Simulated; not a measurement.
**AlClH4O2S: two geometries relaxed**

Are the two ends of the reaction (ligand exchange) separate minima, and which lies lower? Each is relaxed from a guess. Meant to form: Al1–S7, H9–Cl2; to break: Al1–Cl2, H9–S7. The start is a guess near the saddle point, from which both ends are pulled out.

All numbers below are computed with an electronic-structure code (RKS PBE/def2-SVP).

### Step 1. The structure to begin with

Bond lengths: Al1–Cl2 2.580 Å, Al1–O3 1.780 Å, O3–H4 1.010 Å, Al1–O5 1.780 Å, O5–H6 1.010 Å, Al1–S7 2.560 Å, S7–H8 1.400 Å, Cl2–H9 1.547 Å, S7–H9 1.592 Å. Angles: Al1–Cl2–H9 70.8°, Cl2–Al1–O3 120.0°, Cl2–Al1–O5 120.0°, Cl2–Al1–S7 71.6°, O3–Al1–O5 120.0°, O3–Al1–S7 96.8°, O5–Al1–S7 101.3°, Al1–O3–H4 109.5°, Al1–O5–H6 109.5°, Al1–S7–H8 109.5°, Al1–S7–H9 70.9°, H8–S7–H9 45.5°, Cl2–H9–S7 146.7°.

Structure file:

```xyz
9

Al    0.0000    0.0000    0.0000
Cl    0.0000    0.0000    2.5800
O     1.5415    0.0000   -0.8900
H     1.8414   -0.9519   -1.0449
O    -1.5415    0.0000   -0.8900
H    -2.0512   -0.8467   -0.6815
S     0.1147    2.4267    0.8072
H     0.6673    2.4659    2.0930
H     0.0690    1.4593    2.0709
```

### Step 2. A restrained relaxation towards end A

Springs on the bonds that form and break draw the guess towards this end; the thresholds are loose.

input.yaml

```yaml
crystal:
  periodic: [false, false, false]
  atoms:
    - { symbol: Al, position_ang: [0.0, 0.0, 0.0] }
    - { symbol: Cl, position_ang: [0.0, 0.0, 2.58] }
    - { symbol: O, position_ang: [1.5415, 0.0, -0.89] }
    - { symbol: H, position_ang: [1.8414, -0.9519, -1.0449] }
    - { symbol: O, position_ang: [-1.5415, 0.0, -0.89] }
    - { symbol: H, position_ang: [-2.0512, -0.8467, -0.6815] }
    - { symbol: S, position_ang: [0.1147, 2.4267, 0.8072] }
    - { symbol: H, position_ang: [0.6673, 2.4659, 2.093] }
    - { symbol: H, position_ang: [0.069, 1.4593, 2.0709] }
basis:
  gaussian: { orbitals: def2-SVP }
hamiltonian:
  xc: pbe
relax:
  f_tol: 0.15
  max_steps: 25
  restrain:
    - { distance: [0, 6], at: 3.46, k: 30.0 }
    - { distance: [8, 1], at: 2.57, k: 30.0 }
    - { distance: [0, 1], at: 2.23, k: 30.0 }
    - { distance: [8, 6], at: 1.4, k: 30.0 }
output:
  orbitals: {}
```

The run is started by

```
> dft run input.yaml --threads 2 --pin off --max-ram 3072MiB --backend cpu --events-out ev --progress --plain --runs-dir out
```

What it wrote, cut to the lines that bear on the results:

```text
Warning: RAYON_NUM_THREADS=2 ignored (pool sized by the plan → 2); use --threads N
[...]
Functional definition: PBE
[...]
1111 factors; their error is unknown
[...]
mean field -34086.10531758 eV, -1252.6412660292 hartree, gradient 4.7e-5 eV, S^2 0.000000; 0 other end points of the search recorded, 0 dependent functions left out
[...]
reference -34086.10535614 eV, -1252.6412674461 hartree; 33, 33 occupied and 69, 69 virtual orbitals, 1111 factors
relax step   1: F+E_penalty+E_count = -34086.10531758 eV  Δ(F+E_penalty+E_count) = +0.000e0 eV  max|allowed force component| = 2.584e0 eV/Å  E_restraint = 30.23627040 eV  max|allowed force component, restraints' pulls added| = 3.157e1 eV/Å  Δτ_max = 0.0000 Å  (28 SCF iters, accepted)
[...]
relax step   3: F+E_penalty+E_count = -34086.00285304 eV  Δ(F+E_penalty+E_count) = +1.835e-2 eV  max|allowed force component| = 2.275e0 eV/Å  E_restraint = 3.77011134 eV  max|allowed force component, restraints' pulls added| = 1.032e1 eV/Å  Δτ_max = 0.1949 Å  (35 SCF iters, accepted)
[...]
relax step   5: F+E_penalty+E_count = -34087.46315164 eV  Δ(F+E_penalty+E_count) = -9.887e-1 eV  max|allowed force component| = 1.721e0 eV/Å  E_restraint = 0.01616401 eV  max|allowed force component, restraints' pulls added| = 1.980e0 eV/Å  Δτ_max = 0.1996 Å  (34 SCF iters, accepted)
[...]
relax step   9: F+E_penalty+E_count = -34088.33983129 eV  Δ(F+E_penalty+E_count) = -3.412e-2 eV  max|allowed force component| = 9.675e-1 eV/Å  E_restraint = 0.01469093 eV  max|allowed force component, restraints' pulls added| = 7.504e-2 eV/Å  Δτ_max = 0.1528 Å  (27 SCF iters, accepted)
  distance Al 0 - S 6 = 3.4483 Å
  distance H 8 - Cl 1 = 2.5732 Å
  distance Al 0 - Cl 1 = 2.2041 Å
  distance H 8 - S 6 = 1.3872 Å
1111 factors; their error is unknown
[...]
mean field -34088.33983129 eV, -1252.7233828932 hartree, gradient 1.7e-5 eV, S^2 0.000000; 1 other end points of the search recorded, 0 dependent functions left out
[...]
reference -34088.33987064 eV, -1252.7233843394 hartree; 33, 33 occupied and 69, 69 virtual orbitals, 1111 factors
Total energy: -34088.33987064 eV, -1252.7233843394 hartree
Atom 0 at     0.065782    -0.295723    -0.013830 Å, force    -0.064883     0.211841     0.967533 eV/Å
Atom 1 at    -0.144798    -0.678192     2.146612 Å, force     0.103586     0.057990    -0.770154 eV/Å
Atom 2 at     1.615680    -0.211834    -0.725709 Å, force    -0.017235    -0.016965     0.050468 eV/Å
Atom 3 at     2.060840    -0.989889    -1.093934 Å, force     0.020090     0.029047    -0.028782 eV/Å
Atom 4 at    -1.374396    -0.335531    -0.936124 Å, force    -0.031729    -0.048786    -0.027874 eV/Å
Atom 5 at    -2.206656    -0.492368    -0.460116 Å, force    -0.042298     0.022187    -0.054109 eV/Å
Atom 6 at    -0.093152     2.895863     1.282168 Å, force    -0.129560    -0.635268     0.123356 eV/Å
Atom 7 at     1.195029     2.787579     1.708213 Å, force     0.040368    -0.002715    -0.025142 eV/Å
Atom 8 at    -0.477130     1.873395     2.137420 Å, force     0.121659     0.382670    -0.235296 eV/Å
Dipole moment:     0.047208    -0.162076     0.073829 e Å
```

Wall time 18 s (2 threads of Arm Neoverse V2, shared host); peak memory 0.15 GiB.

Relaxation path:

| step | energy from step 1 (eV) | largest force component (eV/Å) |
| --- | --- | --- |
| 1 | 0.0000 | 2.5837 |
| 2 | 0.0841 | 2.4711 |
| 3 | 0.1025 | 2.2747 |
| 4 | -0.3691 | 2.1286 |
| 5 | -1.3578 | 1.7208 |
| 6 | -1.9023 | 1.5945 |
| 7 | -2.1238 | 1.0354 |
| 8 | -2.2004 | 0.8591 |
| 9 | -2.2345 | 0.9675 |

Step 1 is the start. Energies and forces in the table leave out the springs, which the log lists apart; the run stops on the force with the springs' pull added.

After: Bond lengths: Al1–Cl2 2.204 Å, Al1–O3 1.708 Å, O3–H4 0.969 Å, Al1–O5 1.711 Å, O5–H6 0.972 Å, S7–H8 1.361 Å, S7–H9 1.387 Å. Angles: Cl2–Al1–O3 120.3°, Cl2–Al1–O5 116.4°, O3–Al1–O5 122.7°, Al1–O3–H4 122.4°, Al1–O5–H6 117.4°, H8–S7–H9 90.6°.

Pairs that crossed the distance rule for bonds on the way: moved apart Al1–S7, Cl2–H9.

### Step 3. Relaxing end A

It starts where the restrained run ended.

input.yaml

```yaml
crystal:
  periodic: [false, false, false]
  atoms:
    - { symbol: Al, position_ang: [0.065782, -0.295723, -0.01383] }
    - { symbol: Cl, position_ang: [-0.144798, -0.678192, 2.146612] }
    - { symbol: O, position_ang: [1.61568, -0.211834, -0.725709] }
    - { symbol: H, position_ang: [2.06084, -0.989889, -1.093934] }
    - { symbol: O, position_ang: [-1.374396, -0.335531, -0.936124] }
    - { symbol: H, position_ang: [-2.206656, -0.492368, -0.460116] }
    - { symbol: S, position_ang: [-0.093152, 2.895863, 1.282168] }
    - { symbol: H, position_ang: [1.195029, 2.787579, 1.708213] }
    - { symbol: H, position_ang: [-0.47713, 1.873395, 2.13742] }
basis:
  gaussian: { orbitals: def2-SVP }
hamiltonian:
  xc: pbe
relax:
  f_tol: 0.03
  max_steps: 50
```

The run is started by

```
> dft run input.yaml --threads 2 --pin off --max-ram 3072MiB --backend cpu --events-out ev --progress --plain --runs-dir out
```

What it wrote, cut to the lines that bear on the results:

```text
Warning: RAYON_NUM_THREADS=2 ignored (pool sized by the plan → 2); use --threads N
[...]
[... 1 set-up line as earlier in the session ...]
[...]
1111 factors; their error is unknown
[...]
mean field -34088.33983796 eV, -1252.7233831383 hartree, gradient 2.8e-5 eV, S^2 0.000000; 0 other end points of the search recorded, 0 dependent functions left out
[...]
reference -34088.33987767 eV, -1252.7233845976 hartree; 33, 33 occupied and 69, 69 virtual orbitals, 1111 factors
relax step   1: F+E_penalty+E_count = -34088.33983796 eV  Δ(F+E_penalty+E_count) = +0.000e0 eV  max|allowed force component| = 9.676e-1 eV/Å  Δτ_max = 0.0000 Å  (27 SCF iters, accepted)
[...]
relax step   6: F+E_penalty+E_count = -34088.77932937 eV  Δ(F+E_penalty+E_count) = -2.885e-2 eV  max|allowed force component| = 4.441e-1 eV/Å  Δτ_max = 0.1930 Å  (27 SCF iters, accepted)
[...]
Total energy: -34088.83820056 eV, -1252.7416976261 hartree
Atom 0 at    -0.142107    -0.044521     0.333669 Å, force     0.000690     0.003054     0.008075 eV/Å
Atom 1 at    -0.480139    -1.035469     2.203590 Å, force    -0.000816    -0.000942    -0.004551 eV/Å
Atom 2 at     1.506031     0.275071    -0.144389 Å, force     0.016982    -0.011762    -0.014738 eV/Å
Atom 3 at     1.997941    -0.334664    -0.717645 Å, force    -0.013774     0.011119     0.012866 eV/Å
Atom 4 at    -1.290461    -0.245902    -0.934843 Å, force    -0.016438    -0.006656     0.004506 eV/Å
Atom 5 at    -2.165839    -0.624335    -0.757414 Å, force     0.015921     0.006103    -0.003941 eV/Å
Atom 6 at    -0.137787     2.384075     1.100581 Å, force     0.003219    -0.000261    -0.000116 eV/Å
Atom 7 at     1.126154     2.158907     0.597296 Å, force    -0.006405    -0.000536     0.003950 eV/Å
Atom 8 at     0.227407     2.020139     2.363854 Å, force     0.000620    -0.000120    -0.006052 eV/Å
Dipole moment:     0.116572     0.381361     0.050056 e Å
```

It took 37 s on 2 threads of Arm Neoverse V2, shared host; peak memory 0.15 GiB.

Relaxation path:

| step | energy from step 1 (eV) | largest force component (eV/Å) |
| --- | --- | --- |
| 1 | 0.0000 | 0.9676 |
| 2 | -0.1360 | 0.5155 |
| 3 | -0.2598 | 0.5620 |
| 4 | -0.3674 | 0.6400 |
| 5 | -0.4106 | 0.3790 |
| 6 | -0.4395 | 0.4441 |
| 7 | -0.4535 | 0.3886 |
| 8 | -0.4740 | 0.1090 |
| 9x | -0.4725 | 0.5622 |
| 10 | -0.4794 | 0.1055 |
| 11 | -0.4837 | 0.1175 |
| 12 | -0.4851 | 0.3747 |
| 13 | -0.4911 | 0.1517 |
| 14 | -0.4935 | 0.1383 |
| 15 | -0.4963 | 0.1199 |
| 16x | -0.4958 | 0.2308 |
| 17 | -0.4972 | 0.0476 |
| 18 | -0.4979 | 0.0286 |
| 19 | -0.4980 | 0.0436 |
| 20 | -0.4983 | 0.0170 |

Step 1 is the start. 2 steps were tried and not accepted (marked x).

After: Bond lengths: Al1–Cl2 2.143 Å, Al1–O3 1.746 Å, O3–H4 0.971 Å, Al1–O5 1.723 Å, O5–H6 0.970 Å, Al1–S7 2.547 Å, S7–H8 1.379 Å, S7–H9 1.364 Å. Angles: Cl2–Al1–O3 118.2°, Cl2–Al1–O5 118.9°, Cl2–Al1–S7 100.3°, O3–Al1–O5 116.7°, O3–Al1–S7 84.6°, O5–Al1–S7 109.5°, Al1–O3–H4 121.7°, Al1–O5–H6 120.8°, Al1–S7–H8 74.7°, Al1–S7–H9 91.4°, H8–S7–H9 92.8°.

Pairs that crossed the distance rule for bonds on the way: came closer Al1–S7.

[end of part 1 of 2]
